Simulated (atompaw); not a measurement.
# Lutetium: generating and testing a PAW (atompaw) potential

Do these settings give a usable potential? It is generated, then checked for scattering, ghosts and hardness.

Method: atompaw 4.2.0.5, PBE, scalar-relativistic.

### Step 1. Settings

The settings as typed:

* element: lutetium (Lu, Z = 71)
* type: PAW
* frozen core: [Kr] 4d10
* valence charge: 25
* reference configuration: 4f14 5s2 5p6 5d1 6s1.75 6p0.25
* partial waves: 5s (bound): rc 1.45 bohr; 6s (bound): rc 3.00 bohr; 5p (bound): rc 2.30 bohr; 6p (bound): rc 3.00 bohr; 5d (bound): rc 3.00 bohr; 5d channel at 4.25 Ry: rc 3.00 bohr; 4f (bound): rc 1.35 bohr; 4f channel at 3.4 Ry: rc 1.35 bohr
* local potential: troulliermartins scheme with l = 4 at -0.5 Ry, radius 2.20 bohr
* core correction: smooth core density matched at 1.55 bohr
* augmentation charge: sinc compensation charge, radius 2.20 bohr; PAW radius 3.00 bohr; waves and projectors: custom polynom2 7 10 vanderbiltortho

The nodes and maxima of the atom's own shells, from an earlier all-electron run, set the scale for the radii.

All-electron outer shells of the reference configuration (PBE, scalar-relativistic, ld1.x):

```json
{"shell": "4p", "level (eV)": "-358.55", "outermost node (bohr)": "0.25", "outermost maximum (bohr)": "0.47"}
{"shell": "4d", "level (eV)": "-192.29", "outermost node (bohr)": "0.23", "outermost maximum (bohr)": "0.48"}
{"shell": "5s", "level (eV)": "-61.44", "outermost node (bohr)": "0.57", "outermost maximum (bohr)": "1.04"}
{"shell": "5p", "level (eV)": "-32.04", "outermost node (bohr)": "0.61", "outermost maximum (bohr)": "1.19"}
{"shell": "4f", "level (eV)": "-10.00", "outermost node (bohr)": "–", "outermost maximum (bohr)": "0.47"}
{"shell": "6s", "level (eV)": "-4.88", "outermost node (bohr)": "1.41", "outermost maximum (bohr)": "3.04"}
{"shell": "5d", "level (eV)": "-2.03", "outermost node (bohr)": "0.68", "outermost maximum (bohr)": "1.84"}
{"shell": "6p", "level (eV)": "-1.52", "outermost node (bohr)": "1.73", "outermost maximum (bohr)": "4.26"}
```

### Step 2. Generating the potential

Lu.input

```
Lu 71
GGA-PBE scalarrelativistic loggrid 2001 logderivrange -7 5 301
6 6 5 4 0 0
6 0 1.75
6 1 0.25
5 2 1
0 0 0
c
c
c
c
v
v
c
c
c
v
v
c
c
v
v
3
3.00 2.20 2.20 1.55
n
n
y
4.25
n
y
3.4
n
custom polynom2 7 10 vanderbiltortho sinc
4 -0.5 troulliermartins
1.45
3.00
2.30
3.00
3.00
3.00
1.35
1.35
PWSCFOUT
UPFDX 0.0125d0 UPFXMIN -7.d0 UPFZMESH 71.d0
END
```

Launch:

```console
$ atompaw < Lu.input > Lu.log
```

Output in the file Lu (summary file):

```text
 Completed calculations for Lu (AE)

 Exchange-correlation type: GGA, Perdew-Burke-Ernzerhof

 Radial integration grid is logarithmic 
 r0 =   9.6007809E-05 h =   6.8165544E-03   n =      2001 rmax =   8.0000000E+01

 Scalar relativistic calculation

 AEatom converged in  35 iterations
   nz     =  71.00
   delta  =       1.876109400079E-15

 All Electron Orbital energies:         
  n  l      occupancy      energy
  1  0      2.0000000E+00 -4.6485643E+03
  2  0      2.0000000E+00 -7.9131190E+02
  3  0      2.0000000E+00 -1.7935095E+02
  4  0      2.0000000E+00 -3.5726282E+01
  5  0      2.0000000E+00 -4.5154924E+00
  6  0      1.7500000E+00 -3.5902459E-01
  2  1      6.0000000E+00 -6.9608214E+02
  3  1      6.0000000E+00 -1.5077891E+02
  4  1      6.0000000E+00 -2.6353085E+01
  5  1      6.0000000E+00 -2.3546765E+00
  6  1      2.5000000E-01 -1.1150271E-01
  3  2      1.0000000E+01 -1.1650293E+02
  4  2      1.0000000E+01 -1.4132936E+01
  5  2      1.0000000E+00 -1.4950515E-01
  4  3      1.4000000E+01 -7.3478748E-01

 Total energy
   Total                    :   -29126.62757013249211

 ---
 Completed calculations for Lu (SC)

 Exchange-correlation type: GGA, Perdew-Burke-Ernzerhof

 Radial integration grid is logarithmic 
 r0 =   9.6007809E-05 h =   6.8165544E-03   n =      2001 rmax =   8.0000000E+01

 Scalar relativistic calculation

 SCatom converged in   4 iterations
   nz     =  71.00
   delta  =       5.023408465911E-15

 Valence Electron Orbital energies:         
  n  l      occupancy      energy
   5  0      2.0000000E+00 -4.5154924E+00
   6  0      1.7500000E+00 -3.5902459E-01
   5  1      6.0000000E+00 -2.3546765E+00
   6  1      2.5000000E-01 -1.1150271E-01
   5  2      1.0000000E+00 -1.4950515E-01
   4  3      1.4000000E+01 -7.3478748E-01

 Total energy
   Total                    :   -29126.62757011731446
   Valence                  :    -1079.76524758657843

 PAW parameters: 
       lmax =            3
         rc =    3.0138951107168253     
        irc =         1520
   rc_shape =    2.2026475378551784     
    rc_vloc =    2.2026475378551784     
    rc_core =    1.5558121098315285     
   Vloc: Norm-conserving Troullier-Martins with l= 4;e=  -5.0000E-01
   Projector type: improved polynomial pseudization + Vanderbilt ortho.
   Sinc^2 compensation charge shape zeroed at   2.2026E+00

 Number of basis functions     8
 No.   n  nodes  l      Energy         Cp coeff         Occ
  1    5    4    0   -0.4515492E+01  0.7090956E+00  0.2000000E+01
  2    6    5    0   -0.3590246E+00  0.2729206E+01  0.1750000E+01
  3    5    3    1   -0.2354676E+01  0.3574264E+01  0.6000000E+01
  4    6    4    1   -0.1115027E+00  0.2448529E+01  0.2500000E+00
  5    5    2    2   -0.1495051E+00 -0.3005597E+02  0.1000000E+01
  6  999    3    2    0.4250000E+01  0.3560070E+00  0.0000000E+00
  7    4    0    3   -0.7347875E+00 -0.3999311E+02  0.1400000E+02
  8  999    1    3    0.3400000E+01  0.2937371E+01  0.0000000E+00

 Eigenvalues of overlap operator (in the basis of projectors):
    1        1.91173171E-01
    2        2.13890211E-01
    3        3.20855616E-01
    4        9.50628513E-01
    5        5.20896823E+01
    6        2.63068755E+04
    7        4.53006306E+05
    8        3.52330567E+07

 Orbital leakage outside PAW augmentation regions
   orb  is_core?  %out_of_sphere
   1 0    T           0.00
   2 0    T           0.00
   3 0    T          -0.00
   4 0    T           0.00
   5 0    F           0.07
   6 0    F          64.84
   2 1    T          -0.00
   3 1    T          -0.00
   4 1    T           0.00
   5 1    F           0.77
   6 1    F          90.28
   3 2    T          -0.00
   4 2    T           0.00
   5 2    F          36.90
   4 3    F           0.18

 Summary of PAW energies
   Total valence energy     :  -1079.76564400690791
   Smooth energy            :     21.11683354092798
   One center               :  -1100.88247754783583
   Smooth kinetic           :     35.54356522697492
   Vloc energy              :    -12.16265273925590
   Smooth exch-corr         :    -10.64095746362258
   One-center xc            :   -589.61351416293314
```

It took 13 s on 1 thread of Intel Xeon 6975P-C, shared host.

All-electron and pseudo partial waves u(r) = r·R(r), from the program's wave files:

```tsv
r (bohr)	5d AE	5d PS	6s AE	6s PS
0.115	0.1544	0.0001	-0.0629	0.0240
0.231	-0.0153	0.0006	-0.0156	0.0484
0.346	-0.2071	0.0021	0.1562	0.0727
0.462	-0.2263	0.0051	0.1143	0.0975
0.577	-0.1291	0.0100	-0.0323	0.1224
0.692	0.0096	0.0172	-0.1681	0.1477
0.808	0.1497	0.0275	-0.2490	0.1737
0.923	0.2712	0.0410	-0.2700	0.1999
1.038	0.3704	0.0584	-0.2442	0.2266
1.154	0.4481	0.0801	-0.1856	0.2539
1.269	0.5055	0.1061	-0.1085	0.2813
1.385	0.5468	0.1369	-0.0219	0.3092
1.500	0.5742	0.1720	0.0656	0.3371
1.615	0.5911	0.2112	0.1500	0.3649
1.731	0.5997	0.2544	0.2288	0.3928
1.846	0.6018	0.2995	0.2992	0.4199
1.962	0.5990	0.3459	0.3616	0.4465
2.077	0.5926	0.3908	0.4147	0.4718
2.192	0.5835	0.4323	0.4596	0.4957
2.308	0.5724	0.4681	0.4969	0.5179
2.423	0.5600	0.4953	0.5268	0.5378
2.538	0.5467	0.5122	0.5500	0.5550
2.654	0.5327	0.5184	0.5676	0.5693
2.769	0.5184	0.5145	0.5798	0.5802
2.885	0.5038	0.5034	0.5874	0.5874
3.000	0.4892	0.4892	0.5908	0.5908
```

### Step 3. Does it scatter like the atom?

Taken from the files of the generation run. The phase is arctan(r·u′/u) with u = r·R, unwrapped, with energies in Ry. A pole is an energy at which the radial function vanishes at the test radius. The pseudo phase is shifted by a multiple of π to meet the all-electron one at the reference energy. Levels narrower than the energy grid can be missing from the poles. The last column is the largest difference on the grid between −1 and +1 Ry.

| channel | radius (bohr) | reference (Ry) | poles AE | poles PS | window around the reference with phases within 0.05 rad (Ry) | largest difference near zero (rad) |
| --- | --- | --- | --- | --- | --- | --- |
| s | 3.01 | -0.36 | -4.49, 1.52 | -4.49, 1.24, 4.63 | below 1.4 | 0.028 |
| p | 3.01 | -0.11 | -2.29, 2.82 | -2.29, 1.50 | below 0.3 | 0.189 |
| d | 3.01 | -0.15 | 0.41 | 0.50 | below 0.8 | 0.054 |
| f | 3.01 | -0.73 | -0.74, 3.18 | -0.74, 3.18 | the whole range | 0.000 |

Phases (rad) along the scan:

```tsv
E (Ry)	p AE	p PS	d AE	d PS
-7.00	1.439	1.438	1.444	1.451
-6.52	1.434	1.432	1.440	1.447
-6.04	1.428	1.426	1.435	1.442
-5.56	1.421	1.418	1.429	1.437
-5.08	1.413	1.410	1.422	1.431
-4.60	1.403	1.399	1.414	1.424
-4.12	1.390	1.386	1.405	1.416
-3.64	1.373	1.369	1.393	1.406
-3.16	1.346	1.341	1.379	1.393
-2.68	1.270	1.263	1.362	1.377
-2.20	-1.678	-1.681	1.337	1.355
-1.72	-1.795	-1.800	1.300	1.321
-1.24	-1.857	-1.862	1.237	1.261
-0.76	-1.941	-1.945	1.081	1.113
-0.28	-2.101	-2.102	0.088	0.107
0.20	-2.538	-2.551	-1.439	-1.416
0.68	-3.684	-3.861	-1.669	-1.626
1.16	-4.319	-4.511	-1.802	-1.733
1.64	-4.528	-4.782	-1.983	-1.854
2.12	-4.628	-5.161	-2.467	-2.116
2.60	-4.690	-6.708	-3.768	-3.222
3.08	-4.737	-7.457	-4.341	-4.270
3.56	-4.778	-7.633	-4.521	-4.511
4.04	-4.822	-7.712	-4.608	-4.607
4.52	-4.877	-7.760	-4.662	-4.661
5.00	-4.961	-7.793	-4.702	-4.699
```

### Step 4. Cutoff and ghost test in a Bessel basis

This step uses the generator's waves and projectors in a separate script. Basis: spherical Bessel functions vanishing at 20 bohr, q² up to the cutoff; potential fixed at the reference.

Even at 400 Ry an occupied level stays 6 mRy from its reference, so no cutoffs are read. The ghost test is not conclusive.

### Step 5. What came out

| quantity | value |
| --- | --- |
| cutoffs | not determined |
| bound ghosts | not determined |
| largest phase difference near zero energy, channels read | 0.189 rad |
| lowest eigenvalue of the overlap (Bessel basis) | 0.313 (s) |
| share of valence orbitals outside the PAW sphere | 5s 0 %, 6s 65 %, 5p 1 %, 6p 90 %, 5d 37 %, 4f 0 % |
| UPF file | written |

In words: Even at 400 Ry an occupied level stays 6 mRy from its reference, so no cutoffs are read. Ghosts could not be judged. Of the channels read, p scatters worst near zero energy, by up to 0.19 rad. In the p channel the atom's pole at 2.82 Ry sits lower, at 1.50 Ry, in the pseudo curve.
